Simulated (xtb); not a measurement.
**CH4OSeSi (SMILES C1O[SiH2][Se]1): a chain of runs**

Aim: a geometry optimisation (GFN1-xTB), then the harmonic vibrations of CH4OSeSi. 

The results are computed with xtb 6.7.1.

5 further runs of the same task are left out: 5 set aside as unsound or not needed.

## (1) Starting point

CH4OSeSi: 8 atoms, total charge 0, spin state singlet. As SMILES, `C1O[SiH2][Se]1`. The shape comes from a force field and isn't a relaxed structure. The run starts from this shape.

Bond lengths: C1–O2 1.364 Å, O2–Si3 1.709 Å, C1–Se4 1.941 Å, Si3–Se4 2.167 Å, C1–H5 1.124 Å, C1–H6 1.174 Å, Si3–H7 1.524 Å, Si3–H8 1.424 Å. Some angles: C1–O2–Si3 96.4°, O2–C1–Se4 108.2°, O2–Si3–Se4 87.5°, C1–Se4–Si3 67.9°, O2–C1–H5 113.6°, O2–C1–H6 110.1°, Se4–C1–H5 108.6°, Se4–C1–H6 111.2°, O2–Si3–H7 109.6°, O2–Si3–H8 111.9°.

## (2) A geometry optimisation at GFN1-xTB (ALPB woctanol) (run 1)

struc.xyz

```xyz
8

C     -0.31300000     1.04400000    -0.19150000
O      0.27010000     0.46770000     0.89920000
Si     0.34990000    -1.11460000     0.25730000
Se    -0.53460000    -0.32090000    -1.55420000
H      0.28510000     1.89000000    -0.62650000
H     -1.34490000     1.51760000     0.10550000
H      1.80710000    -1.50510000     0.03870000
H     -0.42750000    -2.03580000     1.01570000
```

The run is started by

```console
$ xtb struc.xyz --gfn1 --alpb woctanol -o vtight --json | tee run.log
```

The program printed:

```text
* xtb version 6.7.1
[...]
[WARNING] Please study the warnings concerning your input carefully
-1- prog_main_parseArguments: The use of '--gfn1' is discouraged, please use '--gfn 1' next time
########################################################################
[...]
      * Solvation model:               ALPB
        Solvent                        woctanol
[...]
        Solvent mass                       1.3023E+02 g/mol
[...]
          :  # basis functions                  36          :
[...]
          :  # electrons                        24          :
[...]
          :  Hamiltonian                  GFN1-xTB          :
[...]
          :  net charge                          0          :
          :  unpaired electrons                  0          :
[...]
   *** convergence criteria satisfied after 11 iterations ***
[...]
   *** GEOMETRY OPTIMIZATION CONVERGED AFTER 11 ITERATIONS ***
[...]
   *** convergence criteria satisfied after 3 iterations ***
[...]
         ::                     SUMMARY                     ::
         :::::::::::::::::::::::::::::::::::::::::::::::::::::
         :: total energy             -14.261959145991 Eh    ::
         :: total w/o Gsasa/hb       -14.258727349661 Eh    ::
         :: gradient norm              0.000072746950 Eh/a0 ::
         :: HOMO-LUMO gap              4.713728757531 eV    ::
         ::.................................................::
         :: SCC energy               -14.345684870127 Eh    ::
         :: -> electrostatic           0.039872404967 Eh    ::
         :: -> Gsolv                  -0.004806115927 Eh    ::
         ::    -> Gelec               -0.001574319597 Eh    ::
         ::    -> Gsasa               -0.006415724888 Eh    ::
         ::    -> Ghb                 -0.000202692341 Eh    ::
         ::    -> Gshift               0.003386620899 Eh    ::
         :: repulsion energy           0.086476762950 Eh    ::
         :: dispersion energy         -0.002751038813 Eh    ::
         :: halogen bond corr.         0.000000000000 Eh    ::
[...]
        12        2.0000           -0.3939041             -10.7187 (HOMO)
        13                         -0.2206778              -6.0049 (LUMO)
[...]
     #   Z sym  total        # sym  WBO       # sym  WBO       # sym  WBO
 ---------------------------------------------------------------------------
     1   6 C    3.902 --     5 H    0.992     6 H    0.992     4 Se   0.921
                             2 O    0.908
     2   8 O    2.250 --     3 Si   1.286     1 C    0.908
     3  14 Si   4.534 --     2 O    1.286     4 Se   1.283     8 H    0.934
                             7 H    0.934
     4  34 Se   2.272 --     3 Si   1.283     1 C    0.921
     5   1 H    1.020 --     1 C    0.992
     6   1 H    1.020 --     1 C    0.992
     7   1 H    0.993 --     3 Si   0.934
     8   1 H    0.993 --     3 Si   0.934
 ---------------------------------------------------------------------------
[...]
          | TOTAL ENERGY              -14.261959145991 Eh   |
          | GRADIENT NORM               0.000072746950 Eh/α |
          | HOMO-LUMO GAP               4.713728757531 eV   |
           -------------------------------------------------
[...]
```

Standard error:

```text
normal termination of xtb
```

It also wrote xtbopt.xyz:

```text
8
 energy: -14.261959145991 gnorm: 0.000072746950 xtb: 6.7.1
C           -0.36106998804739        1.11983288656996       -0.23166022157202
O            0.27170818795932        0.40748935195463        0.83871099095023
Si           0.38299503381537       -1.12694054708083        0.21920224556163
Se          -0.60268588405532       -0.29102172055640       -1.59964890978793
H            0.28799893781930        1.92139500546008       -0.58238779358151
H           -1.31280150752682        1.53020556399529        0.10376773207851
H            1.76745478498637       -1.54957391781793        0.14682412053753
H           -0.34139956495083       -2.06848662252481        1.04939183581357
```

It took 0.14 s on 1 thread of Intel Xeon Platinum 8375C at 2.90GHz (Ice Lake), shared host.

Step by step:

```tsv
step	energy from the first frame kept (eV)
0	0.0000
1	-0.3088
2	-0.3671
3	-0.3863
4	-0.3886
5	-0.3897
6	-0.3897
7	-0.3898
8	-0.3898
9	-0.3898
10	-0.3898
```

After the run. Bond lengths: C1–O2 1.433 Å, O2–Si3 1.659 Å, C1–Se4 1.980 Å, Si3–Se4 2.231 Å, C1–H5 1.089 Å, C1–H6 1.089 Å, Si3–H7 1.449 Å, Si3–H8 1.449 Å. Some angles: C1–O2–Si3 102.2°, O2–C1–Se4 102.5°, O2–Si3–Se4 85.9°, C1–Se4–Si3 69.5°, O2–C1–H5 110.1°, O2–C1–H6 110.1°, Se4–C1–H5 112.0°, Se4–C1–H6 112.0°, O2–Si3–H7 110.6°, O2–Si3–H8 110.7°.

## (3) The harmonic vibrations at GFN1-xTB (ALPB woctanol) (run 2)

start.xyz

```xyz
8

C     -0.36107     1.11983    -0.23166
O      0.27171     0.40749     0.83871
Si     0.38300    -1.12694     0.21920
Se    -0.60269    -0.29102    -1.59965
H      0.28800     1.92140    -0.58239
H     -1.31280     1.53021     0.10377
H      1.76746    -1.54957     0.14682
H     -0.34140    -2.06849     1.04939
```

The run is started by

```console
$ xtb start.xyz --alpb woctanol --gfn 1 --json --hess | tee xtb.out
```

The program printed, shortened:

```text
* xtb version 6.7.1
[...]
      * Solvation model:               ALPB
        Solvent                        woctanol
[...]
        Solvent mass                       1.3023E+02 g/mol
[...]
          :  # basis functions                  36          :
[...]
          :  # electrons                        24          :
[...]
          :  Hamiltonian                  GFN1-xTB          :
[...]
          :  net charge                          0          :
          :  unpaired electrons                  0          :
[...]
   *** convergence criteria satisfied after 11 iterations ***
[...]
         ::                     SUMMARY                     ::
         :::::::::::::::::::::::::::::::::::::::::::::::::::::
         :: total energy             -14.261959146103 Eh    ::
         :: total w/o Gsasa/hb       -14.258727353071 Eh    ::
         :: gradient norm              0.000073394728 Eh/a0 ::
         :: HOMO-LUMO gap              4.713733319413 eV    ::
         ::.................................................::
         :: SCC energy               -14.345683169732 Eh    ::
         :: -> electrostatic           0.039872204452 Eh    ::
         :: -> Gsolv                  -0.004806100734 Eh    ::
         ::    -> Gelec               -0.001574307701 Eh    ::
         ::    -> Gsasa               -0.006415728093 Eh    ::
         ::    -> Ghb                 -0.000202685839 Eh    ::
         ::    -> Gshift               0.003386620899 Eh    ::
         :: repulsion energy           0.086475061845 Eh    ::
         :: dispersion energy         -0.002751038217 Eh    ::
         :: halogen bond corr.         0.000000000000 Eh    ::
[...]
        12        2.0000           -0.3939039             -10.7187 (HOMO)
        13                         -0.2206773              -6.0049 (LUMO)
[...]
          | TOTAL ENERGY              -14.261959147436 Eh   |
          | TOTAL ENTHALPY            -14.207251427302 Eh   |
          | TOTAL FREE ENERGY         -14.242144301724 Eh   |
          | GRADIENT NORM               0.000073375983 Eh/α |
[...]
```

Standard error:

```text
normal termination of xtb
```

Wall time 0.38 s (1 thread of Intel Xeon Platinum 8375C at 2.90GHz (Ice Lake), shared host).

## (4) Summary of results

```
                                    quantity         value
    run 1, GFN1-xTB: total energy at the end  -14.26196 Eh
              run 1, GFN1-xTB: dipole moment        1.31 D
                run 1, GFN1-xTB: HOMO energy     -10.72 eV
                run 1, GFN1-xTB: LUMO energy      -6.00 eV
              run 1, GFN1-xTB: HOMO–LUMO gap       4.71 eV
          run 1, GFN1-xTB: dispersion energy  -7.22 kJ/mol
 run 1, GFN1-xTB: solvent term in the energy  -12.6 kJ/mol
 run 2, GFN1-xTB: lowest harmonic wavenumber      207 cm⁻¹
run 2, GFN1-xTB: highest harmonic wavenumber     3061 cm⁻¹
          run 2, GFN1-xTB: zero-point energy  128.3 kJ/mol
```

**Reading.** The optimisation (run 1, GFN1-xTB) took 11 steps and changed the energy by -0.390 eV. Mulliken charges (run 1, GFN1-xTB) run from -0.45 on O2 to +0.35 on Si3. All 18 modes (run 2, GFN1-xTB) are real, so the shape is a minimum at this level. Mulliken charges (run 2, GFN1-xTB) run from -0.45 on O2 to +0.35 on Si3.
